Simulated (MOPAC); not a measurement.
**PM6-DH+ run of C2H5Br (bromoethane)**

What is the vertical ionisation energy of C2H5Br (bromoethane) at PM6-DH+? 

The calculation is run with MOPAC 23.2.5.

4 further runs of the same task are left out: 4 set aside as unsound or not needed.

### 1 The system as given

C2H5Br: 8 atoms, total charge 0, spin state singlet. As SMILES, `CCBr`. Geometry: optimised at PM6-DH+.

Bond lengths: C1–C2 1.509 Å, C2–Br3 1.978 Å, C1–H4 1.099 Å, C1–H5 1.100 Å, C1–H6 1.100 Å, C2–H7 1.104 Å, C2–H8 1.104 Å. Some angles: C1–C2–Br3 111.0°, C1–C2–H7 112.3°, C1–C2–H8 112.3°, Br3–C2–H7 106.1°, Br3–C2–H8 106.1°, C2–C1–H4 110.9°, C2–C1–H5 112.2°, C2–C1–H6 112.2°, H7–C2–H8 108.8°, H4–C1–H5 107.2°.

### 2 Vibrational wavenumbers at PM6-DH+

mol.mop reads:

```
PM6-DH+ FORCE SINGLET THERMO(298,398,100) THREADS=1 AUX(PRECISION=6)

CCBr
C     -0.437632 +1     0.583596 +1    -0.333270 +1
C      0.230229 +1    -0.653478 +1     0.215086 +1
Br     2.000235 +1    -0.221707 +1     0.984153 +1
H     -1.421869 +1     0.342494 +1    -0.759741 +1
H      0.155000 +1     1.057368 +1    -1.129137 +1
H     -0.596567 +1     1.347714 +1     0.441299 +1
H      0.413195 +1    -1.411449 +1    -0.566064 +1
H     -0.352106 +1    -1.117125 +1     1.030019 +1
```

On the command line:

```sh
$ mopac mol.mop
```

mol.out:

```text
MOPAC v23.2.5
PM6-DH+ CALCULATION RESULTS
[...]
           Empirical Formula: C2 H5 Br  =     8 atoms
      MOLECULAR POINT GROUP   :   Cs
[...]
 DIPOLE           X         Y         Z       TOTAL
 POINT-CHG.    -1.139    -2.285     0.000     2.553
 HYBRID         0.144     0.451    -0.000     0.474
 SUM           -0.994    -1.833     0.000     2.086
          GRADIENT NORM =   0.00924
[...]
          ZERO POINT ENERGY      37.174 KCAL/MOL
[...]
 FREQUENCY           177.43         C 1 -- H 4         +29.9% (302.5%)      0.0%
[...]
 FREQUENCY           298.02         C 1 -- C 2         +23.0% (224.1%)      0.0%
[...]
 FREQUENCY          2686.58         C 1 -- H 4         +65.4% ( 83.3%)     99.6%
[...]
 FREQUENCY          2691.51         C 1 -- H 6         +43.4% ( 67.8%)     97.6%
[...]
 FREQUENCY          2722.24         C 2 -- H 8         +47.9% ( 68.2%)     96.7%
[...]
 FREQUENCY          2784.56         C 1 -- H 5         +34.7% ( 56.7%)     95.7%
[...]
   TEMP. (K)   PARTITION FUNCTION   H.O.F.    ENTHALPY  HEAT CAPACITY ENTROPY
                                   KCAL/MOL   CAL/MOLE    CAL/K/MOL  CAL/K/MOL
 298.00  VIB.     0.2563D+01                   907.9999     7.3544     4.9172
         ROT.     0.4426D+05                   888.2803     2.9808    24.2397
         INT.     0.1134D+06                  1796.2802    10.3352    29.1569
         TRA.     0.1100D+28                  1480.4672     4.9680    39.9717
         TOT.                      -13.188    3276.7473    15.3032    69.1286
 298.00  VIB.     0.2563D+01                   907.9999     7.3544     4.9172
         ROT.     0.4426D+05                   888.2803     2.9808    24.2397
[...]
           FORCE CONSTANT IN CARTESIAN COORDINATES (Millidynes/A)
    ATOM   CHEMICAL       X               Y               Z
   NUMBER   SYMBOL  FORCE CONSTANT  FORCE CONSTANT  FORCE CONSTANT
      1       C        7.370642        6.342425        6.258321
      2       C        6.941560        4.404933        6.028610
      3      Br        0.706574        2.665050        0.219674
      4       H        1.187110        3.618662        0.505387
      5       H        1.267647        1.287056        2.824878
      6       H        1.267651        1.287061        2.824868
      7       H        1.240942        1.280071        2.814872
      8       H        1.240938        1.280066        2.814881
[...]
 * JOB ENDED NORMALLY *
[...]
```

Wall time 0.16 s (1 thread of Intel Xeon Platinum 8259CL at 2.50GHz (Skylake/Cascade Lake), shared host).

### 3 The doublet cation: a single-point energy at PM6-DH+

input.mop reads:

```
PM6-DH+ UHF 1SCF DISP CHARGE=1 DOUBLET AUX(PRECISION=9) THREADS=1


C     -0.437632 1     0.583596 1    -0.333270 1
C      0.230229 1    -0.653478 1     0.215086 1
Br     2.000235 1    -0.221707 1     0.984153 1
H     -1.421869 1     0.342494 1    -0.759741 1
H      0.155000 1     1.057368 1    -1.129137 1
H     -0.596567 1     1.347714 1     0.441299 1
H      0.413195 1    -1.411449 1    -0.566064 1
H     -0.352106 1    -1.117125 1     1.030019 1
```

On the command line:

```sh
$ mopac input.mop
```

input.out:

```text
MOPAC v23.2.5
PM6-DH+ CALCULATION RESULTS

 *  PM6-DH+    - CORRECT DISPERSION AND HYDROGEN BOND TERMS USING PM6-DH+
 *  DOUBLET    - SPIN STATE DEFINED AS A DOUBLET
 *  UHF        - UNRESTRICTED HARTREE-FOCK CALCULATION
 *
 *
 *
 *                 CHARGE ON SYSTEM = +1
 *
 *
 *
 *  1SCF       - DO 1 SCF AND THEN STOP
 *  THREADS=1  - MULTI-THREADING NOT USED
 *  AUX        - OUTPUT AUXILIARY INFORMATION
 *  DISP       - PRINT DISPERSION AND HYDROGEN BOND ENERGIES
PM6-DH+ UHF 1SCF DISP CHARGE=1 DOUBLET AUX(PRECISION=9) THREADS=1

   ATOM   CHEMICAL          X               Y               Z
  NUMBER   SYMBOL      (ANGSTROMS)     (ANGSTROMS)     (ANGSTROMS)

     1       C         -0.43763200  *   0.58359600  *  -0.33327000  *
     2       C          0.23022900  *  -0.65347800  *   0.21508600  *
     3      Br          2.00023500  *  -0.22170700  *   0.98415300  *
     4       H         -1.42186900  *   0.34249400  *  -0.75974100  *
     5       H          0.15500000  *   1.05736800  *  -1.12913700  *
     6       H         -0.59656700  *   1.34771400  *   0.44129900  *
     7       H          0.41319500  *  -1.41144900  *  -0.56606400  *
     8       H         -0.35210600  *  -1.11712500  *   1.03001900  *

          CARTESIAN COORDINATES

    NO.       ATOM           X           Y           Z

     1         C         -0.4376      0.5836     -0.3333
     2         C          0.2302     -0.6535      0.2151
     3        Br          2.0002     -0.2217      0.9842
     4         H         -1.4219      0.3425     -0.7597
     5         H          0.1550      1.0574     -1.1291
     6         H         -0.5966      1.3477      0.4413
     7         H          0.4132     -1.4114     -0.5661
     8         H         -0.3521     -1.1171      1.0300

 "Third-Generation Hydrogen-Bonding Corrections for Semiempirical QM Methods and Force Fields"

           Empirical Formula: C2 H5 Br  =     8 atoms

      MOLECULAR POINT GROUP   :   Cs

 DOUBLET STATE CALCULATION

          UHF CALCULATION, NO. OF ALPHA ELECTRONS =   10
                           NO. OF BETA  ELECTRONS =    9

 -------------------------------------------------------------------------------
 PM6-DH+ UHF 1SCF DISP CHARGE=1 DOUBLET AUX(PRECISION=9) THREADS=1

     1SCF WAS SPECIFIED, SO BFGS WAS NOT USED
     SCF FIELD WAS ACHIEVED

                              PM6-DH+ CALCULATION

          FINAL HEAT OF FORMATION =        220.56130 KCAL/MOL =     922.82846 KJ/MOL

          TOTAL ENERGY            =     -12252.17886 KCAL/MOL = ELECTRONIC ENERGY + CORE-CORE REPULSION
          ENERGY OF ATOMS         =      12472.90101 KCAL/MOL
                              SUM =        220.72215 KCAL/MOL
          DISPERSION ENERGY       =         -0.16085 KCAL/MOL
                              SUM =        220.56130 KCAL/MOL = FINAL HEAT OF FORMATION

          TOTAL ENERGY            =       -531.30476 EV
          ELECTRONIC ENERGY       =      -1498.51910 EV
          CORE-CORE REPULSION     =        967.21434 EV
          COSMO AREA              =        102.20 SQUARE ANGSTROMS
          COSMO VOLUME            =         87.45 CUBIC ANGSTROMS

          IONIZATION POTENTIAL    =         17.222952 EV
          ALPHA SOMO LUMO (EV)    =        -17.610 -6.568
          BETA  SOMO LUMO (EV)    =        -17.223 -9.767
          NO. OF ALPHA ELECTRONS  =         10
          NO. OF BETA  ELECTRONS  =          9
          MOLECULAR WEIGHT        =        108.9655         POINT GROUP:  Cs

          MOLECULAR DIMENSIONS (Angstroms)

            Atom       Atom       Distance
            H     4   Br     3     3.88205
            H     6    H     7     2.99067
            H     8    H     5     2.86052

          SCF CALCULATIONS        =          1

          WALL-CLOCK TIME         =      0.035 SECONDS
          COMPUTATION TIME        =      0.036 SECONDS

   ATOM   CHEMICAL          X               Y               Z
  NUMBER   SYMBOL      (ANGSTROMS)     (ANGSTROMS)     (ANGSTROMS)

     1       C         -0.43763200  *   0.58359600  *  -0.33327000  *
     2       C          0.23022900  *  -0.65347800  *   0.21508600  *
     3      Br          2.00023500  *  -0.22170700  *   0.98415300  *
     4       H         -1.42186900  *   0.34249400  *  -0.75974100  *
     5       H          0.15500000  *   1.05736800  *  -1.12913700  *
     6       H         -0.59656700  *   1.34771400  *   0.44129900  *
     7       H          0.41319500  *  -1.41144900  *  -0.56606400  *
     8       H         -0.35210600  *  -1.11712500  *   1.03001900  *

                             CARTESIAN COORDINATES

   1    C       -0.437632000     0.583596000    -0.333270000
   2    C        0.230229000    -0.653478000     0.215086000
   3   Br        2.000235000    -0.221707000     0.984153000
   4    H       -1.421869000     0.342494000    -0.759741000
   5    H        0.155000000     1.057368000    -1.129137000
   6    H       -0.596567000     1.347714000     0.441299000
   7    H        0.413195000    -1.411449000    -0.566064000
   8    H       -0.352106000    -1.117125000     1.030019000

           Empirical Formula: C2 H5 Br  =     8 atoms

      MOLECULAR POINT GROUP   :   Cs

          ALPHA EIGENVALUES
 -33.70363 -31.77316 -27.47124 -22.03946 -21.02790 -19.84524 -19.13954 -17.87234
 -17.65509 -17.61007  -6.56819  -1.80295  -0.78199  -0.33760   0.77841   0.80424
   1.77731  99.83015 100.01635 100.36538 101.54080 101.71167

           BETA EIGENVALUES
 -33.39406 -28.13899 -26.55785 -21.40973 -20.78272 -19.69401 -17.75728 -17.63961
 -17.22295  -9.76732  -6.39661  -1.81332  -0.74022  -0.30034   0.77924   0.79762
   1.77509 102.04914 102.22657 103.03016 103.23447 103.57845

              NET ATOMIC CHARGES AND DIPOLE CONTRIBUTIONS

  ATOM NO.   TYPE          CHARGE      No. of ELECS.   s-Pop       p-Pop       d-Pop
    1          C          -0.501457        4.5015     1.08769     3.41376
    2          C          -0.100524        4.1005     1.13419     2.96634
    3         Br           0.562185        6.4378     1.98428     4.44444     0.00909
    4          H           0.221187        0.7788     0.77881
    5          H           0.198142        0.8019     0.80186
    6          H           0.197273        0.8027     0.80273
    7          H           0.212135        0.7879     0.78787
    8          H           0.211060        0.7889     0.78894
 DIPOLE           X         Y         Z       TOTAL
 POINT-CHG.    -2.375    -0.804    -1.000     2.700
 HYBRID         0.665     0.077     0.302     0.734
 SUM           -1.711    -0.728    -0.698     1.986

          ATOMIC ORBITAL ELECTRON POPULATIONS

     Atom    s        px        py        pz      x^2-y^2     xz        z^2       yz        xy
    1  C   1.08769   1.17227   1.04834   1.19315
    2  C   1.13419   0.78141   1.08671   1.09821
    3 Br   1.98428   1.32519   1.92033   1.19893   0.00249   0.00287   0.00119   0.00063   0.00191
    4  H   0.77881
    5  H   0.80186
    6  H   0.80273
    7  H   0.78787
    8  H   0.78894

                    (SZ)    =    0.500000
                    (S**2)  =    0.755849

          ATOMIC ORBITAL SPIN POPULATIONS

    Atom   Total    s     px     py     pz   x^2-y^2  xz     z^2    yz     xy
         Atomic
    1  C -0.0009  0.000 -0.001  0.001 -0.000
    2  C -0.0325 -0.002 -0.036 -0.008  0.013
    3 Br  0.9919  0.004  0.221  0.053  0.714 -0.000 -0.000 -0.000 -0.000  0.000
    4  H -0.0036 -0.004
    5  H  0.0002  0.000
    6  H  0.0002  0.000
    7  H  0.0238  0.024
    8  H  0.0209  0.021

 *                    *
 * JOB ENDED NORMALLY *
 *                    *

 TOTAL JOB TIME:             0.04 SECONDS

 == MOPAC DONE ==
```

It took 0.08 s on 1 thread of Intel Xeon Platinum 8259CL at 2.50GHz (Skylake/Cascade Lake), shared host.

### 4 Outcome

At PM6-DH+:

| quantity | value |
| --- | --- |
| run 2, PM6-DH+: heat of formation | -13.2 kcal/mol |
| run 2, PM6-DH+: lowest harmonic wavenumber | 177 cm⁻¹ |
| run 2, PM6-DH+: highest harmonic wavenumber | 2785 cm⁻¹ |
| run 2, PM6-DH+: zero-point energy | 155.5 kJ/mol |
| doublet cation: total energy | -19.52509 Eh |
| doublet cation: HOMO energy (over α and β) | -17.22 eV |
| doublet cation: LUMO energy (over α and β) | -9.77 eV |
| doublet cation: dispersion energy | -0.67 kJ/mol |
| doublet cation: heat of formation | 220.6 kcal/mol |
| doublet cation: ⟨S²⟩ | 0.756 |
| vertical ionisation energy (to the doublet cation) | 10.136 eV |

Removing an electron at fixed nuclei costs 10.14 eV (978 kJ/mol). All 18 modes (run 2, PM6-DH+) are real, so the shape is a minimum at this level.
